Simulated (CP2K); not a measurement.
# CH3BClFO (SMILES OC(F)BCl) at PM3

Aim: the vertical singlet–triplet gap of CH3BClFO at PM3, from 2 runs. 

The results are computed with CP2K 2026.2.

5 further runs of the same task are left out: 5 set aside as unsound or not needed.

## Step 1: Starting point

The species is CH3BClFO (8 atoms), meant as a singlet with charge 0. As SMILES, `OC(F)BCl`. Geometry: relaxed at PBE0-D4/def2-TZVP. This is one conformer, not always the lowest.

Bond lengths: O1–C2 1.377 Å, C2–F3 1.399 Å, C2–B4 1.589 Å, B4–Cl5 1.732 Å, O1–H6 0.962 Å, C2–H7 1.097 Å, B4–H8 1.189 Å. Angles: O1–C2–F3 110.4°, O1–C2–B4 107.3°, F3–C2–B4 107.0°, C2–B4–Cl5 119.9°, O1–C2–H7 112.0°, F3–C2–H7 105.2°, B4–C2–H7 114.8°, C2–O1–H6 109.9°, C2–B4–H8 120.8°, Cl5–B4–H8 119.3°.

## Step 2: The energy at PM3

calc.inp

```
&global
    project_name calc
    run_type ENERGY
    print_level MEDIUM
&end global
&force_eval
    method QS
    &dft
        charge 0
        multiplicity 1
        &qs
            method PM3
            eps_default 1.0E-10
            &se
                &coulomb
                    cutoff [angstrom] 50
                    rc_range [angstrom] 0
                &end coulomb
                &exchange
                    cutoff [angstrom] 50
                    rc_range [angstrom] 0
                &end exchange
            &end se
        &end qs
        # no periodic images
        &poisson
            periodic NONE
            poisson_solver ANALYTIC
        &end poisson
        &scf
            scf_guess ATOMIC
            eps_scf 1.0E-07
            max_scf 150
            added_mos 8
            &diagonalization
                algorithm STANDARD
            &end diagonalization
            &mixing
                method DIRECT_P_MIXING
                alpha 0.4
            &end mixing
        &end scf
        # extra output
        &print
            &moments
                periodic F
                reference COM
                max_moment 1
            &end moments
            &mo ON
                energies T
                occupation_numbers T
                ndigits 6
                &each
                    qs_scf 0
                &end each
                add_last NUMERIC
            &end mo
            &hirshfeld OFF
            &end hirshfeld
        &end print
    &end dft
    # structure
    &subsys
        &cell
            abc [angstrom] 18.8 18.2 20.1
            periodic NONE
        &end cell
        &coord
            SCALED T
            O    0.50135904   0.53016209   0.57682587
            C    0.52818883   0.51433242   0.51471642
            F    0.57373138   0.45366209   0.51779602
            B    0.46297074   0.49150275   0.46884577
            Cl   0.44496543   0.54083242   0.39707960
            H    0.53678457   0.55518956   0.60292040
            H    0.56086436   0.55931593   0.49511940
            H    0.42626862   0.44068407   0.48301493
        &end coord
    &end subsys
&end force_eval
```

Launch:

```sh
$ OMP_NUM_THREADS=1 cp2k.psmp -i calc.inp -o calc.out
```

The log of the run:

```text
CP2K| version string:                                       CP2K version 2026.2
[...]
 GLOBAL| Method name                                                        CP2K
[...]
 GLOBAL| Run type                                                         ENERGY
[...]
                             - Atoms:                                          8
[...]
                             - Spherical basis functions:                     23
[...]
 Number of electrons:                                                         30
[...]
     1 P_Mix/Diag. 0.40E+00    0.0     0.61212629       -41.5152715826 -4.15E+01
[...]
    24 DIIS/Diag.  0.51E-07    0.0     0.00000003       -46.8540715782  3.55E-14
  *** SCF run converged in    24 steps ***
  Core-core repulsion energy [eV]:                           2052.12859836511234
  Core Hamiltonian energy [eV]:                             -2069.13853175266649
  Two-electron integral energy [eV]:                        -2515.90838713686344
  Electronic energy [eV]:                                   -3327.09272532109799
  Total energy [eV]:                                        -1274.96412695598542
  Atomic reference energy [eV]:                              1269.34610093185779
  Heat of formation [kcal/mol]:                              -129.55476811485144
[...]
 SE_DIPOLE| Moment [Debye]         -0.72541098      -0.83959125      -1.09766659
 SE_DIPOLE| Derivative [a.u.]       0.00000000       0.00000000       0.00000000
 ENERGY| Total FORCE_EVAL ( QS ) energy [hartree]            -46.854071578164017
[...]
```

Wall time 1.2 s (1 thread of Intel Xeon Platinum 8175M at 2.50GHz (Skylake/Cascade Lake), shared host); peak memory 0.19 GiB.

## Step 3: The triplet at the same level

mol.inp

```
&GLOBAL
  PROJECT_NAME mol
  RUN_TYPE ENERGY
  PRINT_LEVEL MEDIUM
&END GLOBAL

&FORCE_EVAL
  METHOD QS
  &DFT
    MULTIPLICITY 3
    UNRESTRICTED_KOHN_SHAM T
    &QS
      METHOD PM3
      EPS_DEFAULT 1.0E-10
      &SE
        &COULOMB
          CUTOFF [angstrom] 50
          RC_RANGE [angstrom] 0
        &END COULOMB
        &EXCHANGE
          CUTOFF [angstrom] 50
          RC_RANGE [angstrom] 0
        &END EXCHANGE
      &END SE
    &END QS
    &POISSON
      PERIODIC NONE
      POISSON_SOLVER ANALYTIC
    &END POISSON
    &SCF
      SCF_GUESS ATOMIC
      EPS_SCF 1.0E-07
      MAX_SCF 150
      ADDED_MOS 8
      &DIAGONALIZATION
        ALGORITHM STANDARD
      &END DIAGONALIZATION
      &MIXING
        METHOD DIRECT_P_MIXING
        ALPHA 0.4
      &END MIXING
    &END SCF
    &PRINT
      &MOMENTS
        PERIODIC F
        REFERENCE COM
        MAX_MOMENT 1
      &END MOMENTS
      &MO ON
        ENERGIES T
        OCCUPATION_NUMBERS T
        NDIGITS 6
        &EACH
          QS_SCF 0
        &END EACH
        ADD_LAST NUMERIC
      &END MO
      &HIRSHFELD OFF
      &END HIRSHFELD
    &END PRINT
  &END DFT
  &SUBSYS
    &CELL
      ABC 18.8 18.2 20.1
      PERIODIC NONE
    &END CELL
    &COORD
      SCALED T
      O    0.50135904   0.53016209   0.57682587
      C    0.52818883   0.51433242   0.51471642
      F    0.57373138   0.45366209   0.51779602
      B    0.46297074   0.49150275   0.46884577
      Cl   0.44496543   0.54083242   0.39707960
      H    0.53678457   0.55518956   0.60292040
      H    0.56086436   0.55931593   0.49511940
      H    0.42626862   0.44068407   0.48301493
    &END COORD
  &END SUBSYS
&END FORCE_EVAL
```

Launch:

```sh
$ OMP_NUM_THREADS=1 cp2k.psmp -i mol.inp -o mol.out
```

The log of the run:

```text
CP2K| version string:                                       CP2K version 2026.2
[...]
 GLOBAL| Method name                                                        CP2K
[...]
 GLOBAL| Run type                                                         ENERGY
[...]
 *** WARNING in qs_environment.F:2210 :: More added MOs requested than     ***
 *** available. The full set of unoccupied MOs will be used. Use           ***
 *** 'ADDED_MOS -1' to always use all available MOs and to get rid of this ***
[...]
                             - Atoms:                                          8
[...]
                             - Spherical basis functions:                     23
[...]
 Number of electrons:                                                         16
[...]
     1 P_Mix/Diag. 0.40E+00    0.0     0.33231207       -41.5152715826 -4.15E+01
[...]
   113 DIIS/Diag.  0.75E-07    0.0     0.00000010       -46.7229453527 -4.26E-14
  *** SCF run converged in   113 steps ***
  Core-core repulsion energy [eV]:                           2052.12859836511234
  Core Hamiltonian energy [eV]:                             -2047.93114779854636
  Two-electron integral energy [eV]:                        -2551.18690293359305
  Electronic energy [eV]:                                   -3323.52459926534311
  Total energy [eV]:                                        -1271.39600090023032
  Atomic reference energy [eV]:                              1269.34610093185779
  Heat of formation [kcal/mol]:                               -47.27182001660248
[...]
 SE_DIPOLE| Moment [Debye]          0.41610126      -3.21993939       3.01411491
 SE_DIPOLE| Derivative [a.u.]       0.00000000       0.00000000       0.00000000
 ENERGY| Total FORCE_EVAL ( QS ) energy [hartree]            -46.722945352663530
[...]
```

Run time: 1.9 s. Hardware: 1 thread of Intel Xeon Platinum 8175M at 2.50GHz (Skylake/Cascade Lake), shared host; peak memory 0.19 GiB.

## Step 4: Results

Level: PM3.

| quantity | value |
| --- | --- |
| singlet: total energy | -46.85407 Eh |
| singlet: dipole moment | 1.56 D |
| singlet: HOMO energy | -11.08 eV |
| singlet: LUMO energy | -0.69 eV |
| singlet: HOMO–LUMO gap | 10.39 eV |
| singlet: heat of formation | -129.6 kcal/mol |
| triplet: total energy | -46.72295 Eh |
| triplet: dipole moment | 4.43 D |
| triplet: HOMO energy (highest over α and β) | -7.86 eV |
| triplet: LUMO energy (lowest over α and β) | -4.49 eV |
| triplet: heat of formation | -47.3 kcal/mol |
| vertical energy of the triplet above the singlet | 3.568 eV |

**Reading.** At this shape the triplet lies 3.57 eV (82 kcal/mol) above the singlet.
